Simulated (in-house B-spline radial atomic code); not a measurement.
# Ag⁴⁺: density, ELF and screening along the radius

Aim: the shell structure of Ag⁴⁺ in the radial density, the electron localisation function and the screened nuclear charge, under several settings.

The numbers are computed with in-house B-spline radial atomic code version 1 (several methods, spin-polarised, as named in each step; spherical all-electron atom at the radial basis limit), except any that are marked as measured or tabulated.

## (1) Starting point

```
element       : silver (Z = 47)
charge        : +4
electrons     : 43
configuration : [Kr] 4d7
nucleus       : point (non-relativistic runs) or finite (X2C runs)
```

Outer shells as boxes (Hund's rule):

[Kr] 4d7
```
[Kr] core
4d [↑↓][↑↓][↑ ][↑ ][↑ ]
```

Where spins are not typed, each open shell is filled with up spins first.

## (2) PBE, X2C, [Kr] 4d7

Settings of the run:

```ini
Z = 47
electrons = 43.0
configuration = [Kr] 4d7
hamiltonian = x2c
method = pbe,pbe
spin_polarised = True
nucleus = fermi
rms_radius = 4.5454
mass_number = 107
atomic_mass = 106.905091509
speed_of_light = 137.035999084
```

The run is started by

```
$ python run_scf.py task.json out
```

One command runs all members of the session, one after another, from task.json.

From the run's result record (rounded, not every field):

```text
{
  "status": "converged",
  "scf [iteration, energy, orbital gradient]": [
    [1, -5297.82986159, 0.664],
    [2, -5304.82979633, 0.462],
    [3, -5310.53595877, 0.102],
    [4, -5310.79530259, 0.0217],
    [5, -5310.80392056, 0.0122],
    [6, -5310.80690217, 0.00335],
    [7, -5310.80722867, 0.000463],
    [8, -5310.80723387, 8.44e-06],
    [9, -5310.80723387, 1.09e-06],
    [10, -5310.80723387, 7.2e-08]
  ],
  "energy [hartree]": {"total": -5310.80723387, "kinetic": 5558.62971506, "nuclear": -12791.8463587, "coulomb": 2070.84635842, "xc": -148.436948618},
  "orbitals [hartree, bohr; first row names the columns]": [
    ["name", "occ", "eps", "<r>", "<r^2>", "<1/r>", "r_max"],
    ["1s up", 1.0, -931.39452, 0.030562, 0.0012733, 51.438, 0.019504],
    ["1s down", 1.0, -931.39463, 0.030562, 0.0012732, 51.438, 0.019504],
    ["2s up", 1.0, -138.99275, 0.13447, 0.021381, 11.609, 0.11389],
    ["2s down", 1.0, -138.9683, 0.13446, 0.021379, 11.61, 0.11388],
    ["2p up", 3.0, -124.94888, 0.11743, 0.016856, 10.89, 0.090877],
    ["2p down", 3.0, -124.93036, 0.11742, 0.016853, 10.891, 0.09087],
    ["3s up", 1.0, -27.225101, 0.3683, 0.15531, 4.0257, 0.33274],
    ["3s down", 1.0, -27.213197, 0.36825, 0.15525, 4.0253, 0.33279],
    ["3p up", 3.0, -22.606515, 0.36731, 0.1568, 3.7743, 0.32581],
    ["3p down", 3.0, -22.592802, 0.36724, 0.1567, 3.7742, 0.32588],
    ["3d up", 5.0, -15.302028, 0.34568, 0.1424, 3.5324, 0.2737],
    ["3d down", 5.0, -15.280291, 0.3456, 0.14228, 3.5322, 0.27385],
    ["4s up", 1.0, -5.5948738, 0.9015, 0.9186, 1.5451, 0.82062],
    ["4s down", 1.0, -5.4990323, 0.90009, 0.91624, 1.5493, 0.81903],
    ["4p up", 3.0, -4.2338233, 0.97687, 1.0877, 1.3898, 0.87147],
    ["4p down", 3.0, -4.1352507, 0.97625, 1.0874, 1.3925, 0.86971],
    ["4d up", 5.0, -2.2432964, 1.1954, 1.6703, 1.1041, 0.99686],
    ["4d down", 2.0, -2.1470876, 1.204, 1.6999, 1.0993, 0.99574]
  ],
  "sum_r [bohr^k]": {"-1": 276.6191, "1": 23.47704, "2": 22.93251},
  "radius_at_0.001 [bohr]": 2.894,
  "radius_enclosing_fraction [bohr]": {"0.5": 0.3706, "0.9": 1.246, "0.99": 2.059},
  "slater [hartree]": {
    "F0(4p up,4p up)": 0.92048,
    "F2(4p up,4p up)": 0.48439,
    "F0(4p up,4p down)": 0.92084,
    "F2(4p up,4p down)": 0.48424,
    "F0(4p up,4d up)": 0.8257,
    "F2(4p up,4d up)": 0.41592,
    "G1(4p up,4d up)": 0.52618,
    "G3(4p up,4d up)": 0.32416,
    "F0(4p up,4d down)": 0.82271,
    "F2(4p up,4d down)": 0.41326,
    "F0(4p down,4p down)": 0.9212,
    "F2(4p down,4p down)": 0.48409,
    "F0(4p down,4d up)": 0.82591,
    "F2(4p down,4d up)": 0.4156,
    "F0(4p down,4d down)": 0.82292,
    "F2(4p down,4d down)": 0.41295,
    "G1(4p down,4d down)": 0.52226,
    "G3(4p down,4d down)": 0.32128,
    "F0(4d up,4d up)": 0.75544,
    "F2(4d up,4d up)": 0.38331,
    "F4(4d up,4d up)": 0.25323,
    "F0(4d up,4d down)": 0.75298,
    "F2(4d up,4d down)": 0.3813,
    "F4(4d up,4d down)": 0.25167,
    "F0(4d down,4d down)": 0.75055,
    "F2(4d down,4d down)": 0.37932,
    "F4(4d down,4d down)": 0.25013
  }
}
```

Wall time 0.28 s (1 thread, shared host).

radius_at_0.001 is where the density falls to 0.001 electrons per bohr³.

The record's radial tables, every 2nd point:

```
r (bohr)  4πr²n (1/bohr)        ELF  screened charge r·V (e)  reduced gradient s  4πr²(n↑−n↓)
 0.00446           17.28     0.9992                    45.79              0.5839   -0.0003347
 0.00659           28.18     0.9985                    45.23              0.5577   -0.0005415
 0.00975           42.09     0.9964                    44.44              0.5672   -0.0008012
  0.0144           55.15     0.9868                    43.36              0.6140    -0.001045
  0.0213           60.60     0.9263                    41.90              0.6955    -0.001158
  0.0316           55.33     0.5965                    39.97              0.7378   -0.0006659
  0.0467           51.79     0.3084                    37.45              0.4987     0.004785
  0.0691           65.65     0.5674                    34.20              0.2833      0.04130
   0.102           75.65     0.7600                    30.27              0.4177       0.1914
   0.151           56.90     0.4265                    25.80              0.5373       0.5409
   0.224           54.21     0.4387                    20.81              0.2200       0.7911
   0.331           57.82     0.7720                    15.81              0.3976       0.3077
   0.489           26.14     0.3770                    11.74              0.7639       0.1083
   0.724           17.27     0.4341                    8.244              0.2347        1.925
    1.07           15.39     0.7646                    5.490              0.5311        2.956
    1.58           4.885     0.4235                    4.272               1.184        1.393
    2.34          0.5612    0.04880                    4.021               3.057       0.1984
    3.46         0.01747  0.0008209                    4.000               12.68     0.006044
```

## (3) Hartree-Fock, X2C, [Kr] 4d7

The settings differ from step 2 so:

```diff
@@ -4,3 +4,3 @@
 hamiltonian = x2c
-method = pbe,pbe
+method = hf
 spin_polarised = True
```

Result record:

```text
{
  "status": "converged",
  "iterations": 10,
  "energy [hartree]": {"total": -5308.89565842, "kinetic": 5558.11722474, "nuclear": -12791.3901782, "coulomb": 2070.41021484, "exact_exchange": -146.032919769},
  "orbitals [hartree, bohr; first row names the columns]": [
    ["name", "occ", "eps", "<r>"],
    ["1s up", 1.0, -944.59065, 0.030553],
    ["1s down", 1.0, -944.5912, 0.030552],
    ["2s up", 1.0, -144.11303, 0.13424],
    ["2s down", 1.0, -144.06582, 0.13422],
    ["2p up", 3.0, -129.29301, 0.11748],
    ["2p down", 3.0, -129.24647, 0.11745],
    ["3s up", 1.0, -29.541638, 0.36624],
    ["3s down", 1.0, -29.519764, 0.36611],
    ["3p up", 3.0, -24.543662, 0.36558],
    ["3p down", 3.0, -24.516532, 0.36538],
    ["3d up", 5.0, -16.665786, 0.34426],
    ["3d down", 5.0, -16.602687, 0.3449],
    ["4s up", 1.0, -6.4579125, 0.90804],
    ["4s down", 1.0, -6.2189762, 0.9043],
    ["4p up", 3.0, -4.9126247, 0.98135],
    ["4p down", 3.0, -4.6134422, 0.97983],
    ["4d up", 5.0, -2.5696769, 1.1893],
    ["4d down", 2.0, -2.4256984, 1.2063]
  ],
  "sum_r [bohr^k]": {"-1": 276.605, "1": 23.46059, "2": 22.84541}
}
```

Wall time 0.42 s (1 thread, shared host).

Fields along the radius, from the same record (one point in 4):

```
r (bohr)  4πr²n (1/bohr)      ELF  screened charge r·V (e)  reduced gradient s  4πr²(n↑−n↓)
 0.00446           17.26   0.9992                    45.79              0.5829   -0.0006209
 0.00976           42.13   0.9964                    44.44              0.5666    -0.001480
  0.0214           60.64   0.9253                    41.88              0.6967    -0.002165
  0.0467           51.73   0.3069                    37.45              0.4988     0.002211
   0.102           75.72   0.7617                    30.27              0.4179       0.1919
   0.224           54.19   0.4379                    20.81              0.2176       0.8060
   0.490           25.86   0.3707                    11.72              0.7743      0.08364
    1.07           15.50   0.7682                    5.483              0.5264        3.026
    2.35          0.5218  0.04436                    4.018               3.222       0.1734
```

## (4) OLYP, X2C, [Kr] 4d7

The settings differ from step 3 so:

```diff
@@ -4,3 +4,3 @@
 hamiltonian = x2c
-method = hf
+method = optx,lyp
 spin_polarised = True
```

Result record:

```text
{
  "status": "converged",
  "iterations": 10,
  "energy [hartree]": {"total": -5312.89581293, "kinetic": 5560.71140713, "nuclear": -12796.2865385, "coulomb": 2073.3189815, "xc": -150.639663028},
  "orbitals [hartree, bohr; first row names the columns]": [
    ["name", "occ", "eps", "<r>"],
    ["1s up", 1.0, -931.28224, 0.030567],
    ["1s down", 1.0, -931.28217, 0.030567],
    ["2s up", 1.0, -139.11006, 0.13447],
    ["2s down", 1.0, -139.0838, 0.13446],
    ["2p up", 3.0, -125.07796, 0.11743],
    ["2p down", 3.0, -125.05808, 0.11742],
    ["3s up", 1.0, -27.271262, 0.36812],
    ["3s down", 1.0, -27.25787, 0.36802],
    ["3p up", 3.0, -22.655561, 0.36706],
    ["3p down", 3.0, -22.639838, 0.36692],
    ["3d up", 5.0, -15.363493, 0.34517],
    ["3d down", 5.0, -15.338879, 0.34502],
    ["4s up", 1.0, -5.6103374, 0.90085],
    ["4s down", 1.0, -5.5086568, 0.89963],
    ["4p up", 3.0, -4.2487352, 0.9754],
    ["4p down", 3.0, -4.1448347, 0.97467],
    ["4d up", 5.0, -2.2540254, 1.1895],
    ["4d down", 2.0, -2.1521941, 1.2003]
  ],
  "sum_r [bohr^k]": {"-1": 276.711, "1": 23.4224, "2": 22.80156}
}
```

It took 0.28 s on 1 thread, shared host.

Fields along the radius, from the same record (one point in 4):

```
r (bohr)  4πr²n (1/bohr)      ELF  screened charge r·V (e)  reduced gradient s  4πr²(n↑−n↓)
 0.00445           17.22   0.9992                    45.79              0.5839   -0.0003007
 0.00974           42.04   0.9964                    44.45              0.5669   -0.0007252
  0.0213           60.61   0.9264                    41.90              0.6954    -0.001073
  0.0466           51.77   0.3084                    37.47              0.5004     0.004953
   0.102           75.70   0.7597                    30.26              0.4175       0.1933
   0.223           54.18   0.4342                    20.85              0.2218       0.7973
   0.488           26.23   0.3786                    11.74              0.7649       0.1088
    1.07           15.44   0.7654                    5.471              0.5307        2.963
    2.34          0.5429  0.04616                    4.021               3.063       0.1850
```

## (5) PBEsol, X2C, [Kr] 4d7

The settings differ from step 4 so:

```diff
@@ -4,3 +4,3 @@
 hamiltonian = x2c
-method = optx,lyp
+method = pbesol
 spin_polarised = True
```

Result record:

```text
{
  "status": "converged",
  "iterations": 10,
  "energy [hartree]": {"total": -5308.19666241, "kinetic": 5555.3030958, "nuclear": -12788.2495406, "coulomb": 2070.53909079, "xc": -145.789308429},
  "orbitals [hartree, bohr; first row names the columns]": [
    ["name", "occ", "eps", "<r>"],
    ["1s up", 1.0, -930.8471, 0.030575],
    ["1s down", 1.0, -930.84701, 0.030575],
    ["2s up", 1.0, -138.92031, 0.13453],
    ["2s down", 1.0, -138.89593, 0.13452],
    ["2p up", 3.0, -124.91186, 0.11746],
    ["2p down", 3.0, -124.89313, 0.11745],
    ["3s up", 1.0, -27.202057, 0.36858],
    ["3s down", 1.0, -27.188399, 0.36851],
    ["3p up", 3.0, -22.595259, 0.36753],
    ["3p down", 3.0, -22.579887, 0.36743],
    ["3d up", 5.0, -15.301212, 0.3458],
    ["3d down", 5.0, -15.278522, 0.3457],
    ["4s up", 1.0, -5.5891305, 0.90142],
    ["4s down", 1.0, -5.4955021, 0.90014],
    ["4p up", 3.0, -4.2296177, 0.97697],
    ["4p down", 3.0, -4.1335703, 0.97628],
    ["4d up", 5.0, -2.2415774, 1.1953],
    ["4d down", 2.0, -2.1470596, 1.2025]
  ],
  "sum_r [bohr^k]": {"-1": 276.5371, "1": 23.4774, "2": 22.92627}
}
```

Run time: 0.29 s. Hardware: 1 thread, shared host.

Fields along the radius, from the same record (one point in 4):

```
r (bohr)  4πr²n (1/bohr)      ELF  screened charge r·V (e)  reduced gradient s  4πr²(n↑−n↓)
 0.00446           17.26   0.9992                    45.79              0.5838   -0.0003199
 0.00975           42.05   0.9963                    44.44              0.5671   -0.0007683
  0.0213           60.59   0.9264                    41.90              0.6953    -0.001130
  0.0467           51.79   0.3086                    37.46              0.4989     0.004807
   0.102           75.63   0.7598                    30.27              0.4176       0.1915
   0.223           54.05   0.4331                    20.87              0.2221       0.7911
   0.489           26.17   0.3773                    11.74              0.7623       0.1117
    1.07           15.37   0.7641                    5.491              0.5302        2.942
    2.34          0.5573  0.04857                    4.020               3.084       0.1990
```

## (6) Hartree-Fock, X2C, [Kr] 4d6 5d1

The settings differ from step 5 so:

```diff
@@ -2,5 +2,5 @@
 electrons = 43.0
-configuration = [Kr] 4d7
+configuration = [Kr] 4d6 5d1
 hamiltonian = x2c
-method = pbesol
+method = hf
 spin_polarised = True
```

Result record:

```text
{
  "status": "converged",
  "iterations": 10,
  "energy [hartree]": {"total": -5307.54086538, "kinetic": 5556.81557464, "nuclear": -12773.4280374, "coulomb": 2054.73420944, "exact_exchange": -145.662612047},
  "orbitals [hartree, bohr; first row names the columns]": [
    ["name", "occ", "eps", "<r>"],
    ["1s up", 1.0, -944.97825, 0.030553],
    ["1s down", 1.0, -944.97871, 0.030552],
    ["2s up", 1.0, -144.51905, 0.13424],
    ["2s down", 1.0, -144.45013, 0.13421],
    ["2p up", 3.0, -129.69829, 0.11748],
    ["2p down", 3.0, -129.63029, 0.11744],
    ["3s up", 1.0, -29.932308, 0.3662],
    ["3s down", 1.0, -29.900124, 0.36601],
    ["3p up", 3.0, -24.935241, 0.36553],
    ["3p down", 3.0, -24.895491, 0.36524],
    ["3d up", 5.0, -17.063734, 0.34408],
    ["3d down", 5.0, -16.972357, 0.34485],
    ["4s up", 1.0, -6.8404432, 0.90212],
    ["4s down", 1.0, -6.5056668, 0.89794],
    ["4p up", 3.0, -5.2843948, 0.97068],
    ["4p down", 3.0, -4.8687615, 0.96981],
    ["4d up", 5.0, -2.9049945, 1.1529],
    ["4d down", 1.0, -2.7012892, 1.1717],
    ["5d up", 1.0, -1.0204892, 3.2218]
  ],
  "sum_r [bohr^k]": {"-1": 276.223, "1": 25.18326, "2": 31.86555}
}
```

It took 0.48 s on 1 thread, shared host.

The record's radial tables, every 4th point:

```
r (bohr)  4πr²n (1/bohr)       ELF  screened charge r·V (e)  reduced gradient s  4πr²(n↑−n↓)
 0.00573           23.84    0.9989                    45.45              0.5621    -0.001091
  0.0136           53.57    0.9895                    43.55              0.6042    -0.002363
  0.0324           54.81    0.5653                    39.84              0.7344    -0.002006
  0.0772           70.90    0.6680                    33.17              0.2979      0.09540
   0.184           50.46    0.2980                    23.43              0.3773        1.079
   0.437           35.50    0.5966                    12.98              0.6951     -0.04935
    1.04           15.51    0.7829                    6.000              0.5234        4.276
    2.47          0.5884   0.02138                    4.227               1.331       0.4820
    5.89         0.02187  0.005111                    4.001               8.460      0.02187
```

## (7) Results

| run | total energy (hartree) | highest level (eV) | radius holding 50 / 90 / 99 % (bohr) | radius at n = 0.001 (bohr) | ELF minima on the full grid (bohr) |
| --- | --- | --- | --- | --- | --- |
| PBE, X2C, [Kr] 4d7 | -5310.8072 | -58.425 | 0.371 / 1.25 / 2.06 | 2.89 | 0.047, 0.18, 0.59 |
| Hartree-Fock, X2C, [Kr] 4d7 | -5308.8957 | -66.007 | 0.370 / 1.25 / 2.04 | 2.87 | 0.047, 0.18, 0.60 |
| OLYP, X2C, [Kr] 4d7 | -5312.8958 | -58.564 | 0.370 / 1.24 / 2.05 | 2.90 | 0.047, 0.18, 0.59 |
| PBEsol, X2C, [Kr] 4d7 | -5308.1967 | -58.424 | 0.371 / 1.25 / 2.06 | 2.89 | 0.047, 0.18, 0.59 |
| Hartree-Fock, X2C, [Kr] 4d6 5d1 | -5307.5409 | -27.769 | 0.370 / 1.27 / 3.34 | 4.16 | 0.050, 0.18, 0.54, 2.5 |

What this shows: In the first run ELF has 3 minima on the grid, which mark the borders between shells. On the record's full grid the screened charge (r times the electrostatic potential) falls from 46.9 near the nucleus to 4.00 at 4.2 bohr; far out it tends to the net charge, 4. The radius that holds 99 % of the electrons runs from 2.04 bohr (Hartree-Fock, X2C, [Kr] 4d7) to 3.34 bohr (Hartree-Fock, X2C, [Kr] 4d6 5d1). The grid is coarse (about 22 % a step), so the places of minima are rough. For X2C runs ELF uses the non-relativistic kinetic energy density, and the fields carry no picture-change correction.
